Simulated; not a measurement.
# Alloy of GaAs and AlAs (52 of 64 Ga sites exchanged), 128 atoms

Aim: relax the alloy cell and compare the gap by PBEsol.

Program: an electronic-structure code, PAW, plane waves. These are calculated values, not measurements.

1 further run of the same task is left out (it didn't finish).

### 1 The system as built

128 atoms (52 Al, 12 Ga, 64 As); a = 16.041 Å, b = 16.041 Å, c = 16.041 Å, α = 60.00°, β = 60.00°, γ = 60.00°. All atoms were shaken off their sites by about 0.02 Å along each axis.

Plan of the steps: (2) PBEsol cell relaxation at the single k point (½, ½, ½), on 1 × NVIDIA GB200 with 8 threads of Arm Neoverse-V2.

### 2 Relaxing cell and atoms with PBEsol

File in.yaml:

```yaml
crystal:
  lattice:
    - [0.000000, 11.342840, 11.342840]
    - [11.342840, 0.000000, 11.342840]
    - [11.342840, 11.342840, 0.000000]
  atoms:
    - { symbol: Al, position: [0.002053, 0.001767, 0.996946] }
    - { symbol: Al, position: [0.497959, 0.001444, 0.999850] }
    - { symbol: Al, position: [0.999369, 0.004487, 0.498541] }
    - { symbol: Al, position: [0.249253, 0.248785, 0.253045] }
    - { symbol: Al, position: [0.501663, 0.999688, 0.499838] }
    - { symbol: Al, position: [0.745897, 0.251244, 0.250907] }
    - { symbol: Al, position: [0.000398, 0.500058, 0.499828] }
    - { symbol: Al, position: [0.249415, 0.750837, 0.248306] }
    - { symbol: Al, position: [0.249951, 0.250033, 0.749691] }
    - { symbol: Al, position: [0.752437, 0.748190, 0.249003] }
    - { symbol: Al, position: [0.746853, 0.248787, 0.753124] }
    - { symbol: Al, position: [0.250235, 0.748373, 0.750979] }
    - { symbol: Al, position: [0.751470, 0.749838, 0.748002] }
    - { symbol: Al, position: [0.000894, 0.000013, 0.248978] }
    - { symbol: Al, position: [0.248321, 0.250850, 0.002925] }
    - { symbol: Al, position: [0.499720, 0.996885, 0.251102] }
    - { symbol: Al, position: [0.749943, 0.248370, 0.001445] }
    - { symbol: Al, position: [0.001105, 0.498780, 0.250900] }
    - { symbol: Al, position: [0.248212, 0.750637, 0.000600] }
    - { symbol: Al, position: [0.001585, 0.000758, 0.749368] }
    - { symbol: Al, position: [0.248932, 0.250886, 0.500776] }
    - { symbol: Al, position: [0.497507, 0.999564, 0.751293] }
    - { symbol: Al, position: [0.753937, 0.243999, 0.499042] }
    - { symbol: Al, position: [0.000626, 0.501687, 0.750362] }
    - { symbol: Al, position: [0.247754, 0.750912, 0.501563] }
    - { symbol: Al, position: [0.498521, 0.499965, 0.751020] }
    - { symbol: Al, position: [0.752168, 0.750159, 0.500345] }
    - { symbol: Al, position: [0.000235, 0.251267, 0.000616] }
    - { symbol: Al, position: [0.503070, 0.248473, 0.000977] }
    - { symbol: Al, position: [0.999527, 0.748092, 0.999994] }
    - { symbol: Al, position: [0.998650, 0.250539, 0.501482] }
    - { symbol: Al, position: [0.248349, 0.501802, 0.249109] }
    - { symbol: Al, position: [0.499680, 0.748225, 0.998717] }
    - { symbol: Al, position: [0.248708, 0.000377, 0.750129] }
    - { symbol: Al, position: [0.749674, 0.500922, 0.250009] }
    - { symbol: Al, position: [0.750723, 0.001717, 0.749049] }
    - { symbol: Al, position: [0.002225, 0.748409, 0.500820] }
    - { symbol: Al, position: [0.254187, 0.499172, 0.749771] }
    - { symbol: Al, position: [0.751851, 0.499163, 0.749081] }
    - { symbol: Al, position: [0.250860, 0.998980, 0.000135] }
    - { symbol: Al, position: [0.751707, 0.998532, 0.998152] }
    - { symbol: Al, position: [0.252694, 0.498096, 0.999342] }
    - { symbol: Al, position: [0.249166, 0.998363, 0.503662] }
    - { symbol: Al, position: [0.501014, 0.250209, 0.247802] }
    - { symbol: Al, position: [0.749070, 0.003061, 0.497657] }
    - { symbol: Al, position: [0.998174, 0.751414, 0.250282] }
    - { symbol: Al, position: [0.252253, 0.497763, 0.500515] }
    - { symbol: Al, position: [0.499853, 0.749522, 0.251545] }
    - { symbol: Al, position: [0.499852, 0.249056, 0.750599] }
    - { symbol: Al, position: [0.749580, 0.499504, 0.499854] }
    - { symbol: Al, position: [0.001817, 0.749700, 0.748331] }
    - { symbol: Al, position: [0.499541, 0.749367, 0.750125] }
    - { symbol: Ga, position: [0.998770, 0.499882, 0.999388] }
    - { symbol: Ga, position: [0.499536, 0.499433, 0.000496] }
    - { symbol: Ga, position: [0.500312, 0.496768, 0.501306] }
    - { symbol: Ga, position: [0.496901, 0.499792, 0.252393] }
    - { symbol: Ga, position: [0.752312, 0.751153, 0.996653] }
    - { symbol: Ga, position: [0.253218, 0.003271, 0.249040] }
    - { symbol: Ga, position: [0.748113, 0.002326, 0.249327] }
    - { symbol: Ga, position: [0.499364, 0.250767, 0.502556] }
    - { symbol: Ga, position: [0.498326, 0.750258, 0.500577] }
    - { symbol: Ga, position: [0.002659, 0.250123, 0.247291] }
    - { symbol: Ga, position: [0.753127, 0.498629, 0.000334] }
    - { symbol: Ga, position: [0.998697, 0.250244, 0.749126] }
    - { symbol: As, position: [0.067642, 0.060694, 0.061050] }
    - { symbol: As, position: [0.563049, 0.067312, 0.059919] }
    - { symbol: As, position: [0.061616, 0.564764, 0.060707] }
    - { symbol: As, position: [0.062971, 0.062987, 0.563068] }
    - { symbol: As, position: [0.312930, 0.312184, 0.313066] }
    - { symbol: As, position: [0.561519, 0.564570, 0.063383] }
    - { symbol: As, position: [0.561539, 0.063689, 0.560759] }
    - { symbol: As, position: [0.812870, 0.310339, 0.313385] }
    - { symbol: As, position: [0.065099, 0.560906, 0.560838] }
    - { symbol: As, position: [0.312025, 0.811716, 0.311776] }
    - { symbol: As, position: [0.315221, 0.311171, 0.813174] }
    - { symbol: As, position: [0.563833, 0.563465, 0.560178] }
    - { symbol: As, position: [0.814460, 0.808461, 0.314145] }
    - { symbol: As, position: [0.811928, 0.311269, 0.812440] }
    - { symbol: As, position: [0.312822, 0.810953, 0.815484] }
    - { symbol: As, position: [0.813527, 0.813044, 0.811696] }
    - { symbol: As, position: [0.062821, 0.061539, 0.312795] }
    - { symbol: As, position: [0.312118, 0.313425, 0.060951] }
    - { symbol: As, position: [0.562932, 0.061299, 0.312320] }
    - { symbol: As, position: [0.810280, 0.315644, 0.062835] }
    - { symbol: As, position: [0.062766, 0.564042, 0.312543] }
    - { symbol: As, position: [0.313629, 0.810838, 0.061762] }
    - { symbol: As, position: [0.065574, 0.063474, 0.809351] }
    - { symbol: As, position: [0.311766, 0.311695, 0.563711] }
    - { symbol: As, position: [0.562202, 0.564032, 0.308797] }
    - { symbol: As, position: [0.811348, 0.813111, 0.060574] }
    - { symbol: As, position: [0.563734, 0.065984, 0.809568] }
    - { symbol: As, position: [0.815307, 0.314001, 0.558011] }
    - { symbol: As, position: [0.062161, 0.564859, 0.813433] }
    - { symbol: As, position: [0.312547, 0.813644, 0.561444] }
    - { symbol: As, position: [0.564781, 0.559780, 0.814851] }
    - { symbol: As, position: [0.811634, 0.812944, 0.562805] }
    - { symbol: As, position: [0.064898, 0.315527, 0.060237] }
    - { symbol: As, position: [0.314943, 0.063529, 0.310982] }
    - { symbol: As, position: [0.563072, 0.310708, 0.062405] }
    - { symbol: As, position: [0.811643, 0.063063, 0.313327] }
    - { symbol: As, position: [0.061251, 0.816069, 0.060119] }
    - { symbol: As, position: [0.060871, 0.314522, 0.562044] }
    - { symbol: As, position: [0.313133, 0.563046, 0.310164] }
    - { symbol: As, position: [0.559865, 0.814434, 0.063578] }
    - { symbol: As, position: [0.308948, 0.062228, 0.814163] }
    - { symbol: As, position: [0.564848, 0.314796, 0.561598] }
    - { symbol: As, position: [0.808722, 0.565052, 0.311372] }
    - { symbol: As, position: [0.811774, 0.063457, 0.814411] }
    - { symbol: As, position: [0.063403, 0.811761, 0.564114] }
    - { symbol: As, position: [0.314470, 0.564385, 0.809557] }
    - { symbol: As, position: [0.559605, 0.809668, 0.564055] }
    - { symbol: As, position: [0.813673, 0.565115, 0.809713] }
    - { symbol: As, position: [0.310540, 0.061673, 0.066319] }
    - { symbol: As, position: [0.812842, 0.062933, 0.062853] }
    - { symbol: As, position: [0.063820, 0.314312, 0.309463] }
    - { symbol: As, position: [0.313911, 0.563962, 0.061369] }
    - { symbol: As, position: [0.314025, 0.060948, 0.563019] }
    - { symbol: As, position: [0.565367, 0.312770, 0.313858] }
    - { symbol: As, position: [0.813870, 0.561672, 0.063090] }
    - { symbol: As, position: [0.812707, 0.064567, 0.562389] }
    - { symbol: As, position: [0.064159, 0.813231, 0.310296] }
    - { symbol: As, position: [0.063336, 0.311825, 0.812571] }
    - { symbol: As, position: [0.312210, 0.564161, 0.558159] }
    - { symbol: As, position: [0.564536, 0.810758, 0.312116] }
    - { symbol: As, position: [0.562395, 0.311417, 0.814845] }
    - { symbol: As, position: [0.812463, 0.564472, 0.559455] }
    - { symbol: As, position: [0.062395, 0.811843, 0.813701] }
    - { symbol: As, position: [0.562643, 0.812283, 0.812672] }
kpoints:
  mp_grid: { grid: [1, 1, 1], shift: [0.5, 0.5, 0.5] }
hamiltonian:
  xc: pbesol
scf:
  occupations: { method: fermi_dirac, width: 0.01 }
relax:
  f_tol: 0.03
  max_steps: 80
  escape_saddle: false
  adjacent_minimum: "off"
  cell: { fix: [shape] }
output:
  forces: true
  eigenvalues: true
  populations: true
```

Launch:

```console
> dft run in.yaml --threads 8 --pin off --max-ram 118750MiB --runs-dir r --events-out ev --progress --plain --backend cuda --devices 0, --max-vram 170GiB
```

The log of this run was not kept. Its report gave:

```
                           item              value
                    plane waves              57001
                       k points                  1
                          bands                764
                      electrons               1272
SCF iterations of the last step                  6
               free energy (eV)       -380281.0142
        E at zero smearing (eV)       -380281.0142
              Fermi energy (eV)              7.304
           largest force (eV/Å)  0.017 on atom 118
                 pressure (GPa)              -0.05
```

Run time: 6.7 s. Hardware: 1 × NVIDIA GB200 with 8 threads of Arm Neoverse-V2, shared host; peak host memory 2.7 GiB.

Recorded steps of the relaxation (solves on a freshly chosen basis count as rows, and their energies jump a little):

```
accepted step  energy change (eV)  largest force component (eV/Å)  SCF cycles  pressure (GPa)
            1               0.000                           0.822           9            0.13
            2              -0.955                           0.221           6            0.14
            3              -1.006                           0.015           5           -0.05
            4              -1.006                           0.015           6           -0.05
```

Largest shifts, less the median shift:

```
 atom  shift (Å)      dx      dy      dz
 Al23      0.083   0.069  -0.036   0.028
As111      0.077   0.018   0.022   0.071
 Ga58      0.075  -0.021  -0.024  -0.067
 As66      0.072  -0.030   0.023  -0.061
 As65      0.068   0.036  -0.046  -0.036
As118      0.064  -0.020  -0.048  -0.038
 As97      0.062  -0.007  -0.005  -0.062
As107      0.062  -0.017   0.056   0.020
```

|  | before | after | change |
| --- | --- | --- | --- |
| a (Å) | 16.041 | 16.047 | +0.04 % |
| b (Å) | 16.041 | 16.047 | +0.04 % |
| c (Å) | 16.041 | 16.047 | +0.04 % |
| volume (Å³/atom) | 22.803 | 22.828 | +0.11 % |

Bonds in the relaxed cell, counted within a distance cut:

```
 pair  count  mean (Å)  spread (Å)  least   most
Al–As    208     2.457       0.001  2.453  2.462
As–Ga     48     2.456       0.001  2.454  2.460
```

At the single k point (½, ½, ½) the filled levels end at 6.369 eV and the empty ones begin at 8.234 eV, a spacing of 1.87 eV.

### 3 What came out

| level | time | top filled to lowest empty (eV) |
| --- | --- | --- |
| PBEsol, relaxation | 6.7 s (GPU) | 1.87 |

| quantity | value |
| --- | --- |
| relaxation | 4 recorded steps, 1.01 eV gained |
| largest shift | 0.08 Å (Al23) |
| relaxed cell | a = 16.047 Å, b = 16.047 Å, c = 16.047 Å, α = 60.00°, β = 60.00°, γ = 60.00° |
| mean bonds | Al–As 2.457, As–Ga 2.456 Å |

Relaxation gains 1.01 eV, with shifts up to 0.08 Å (Al23), while the volume changes by +0.1 %. The mean lengths differ by only 0.00 Å, over all coordinations together. Spin–orbit coupling is left out, which matters for the band edges of the heavier elements here. With one k point the spacing samples only the states that fold onto it, so it can exceed the gap over the zone.
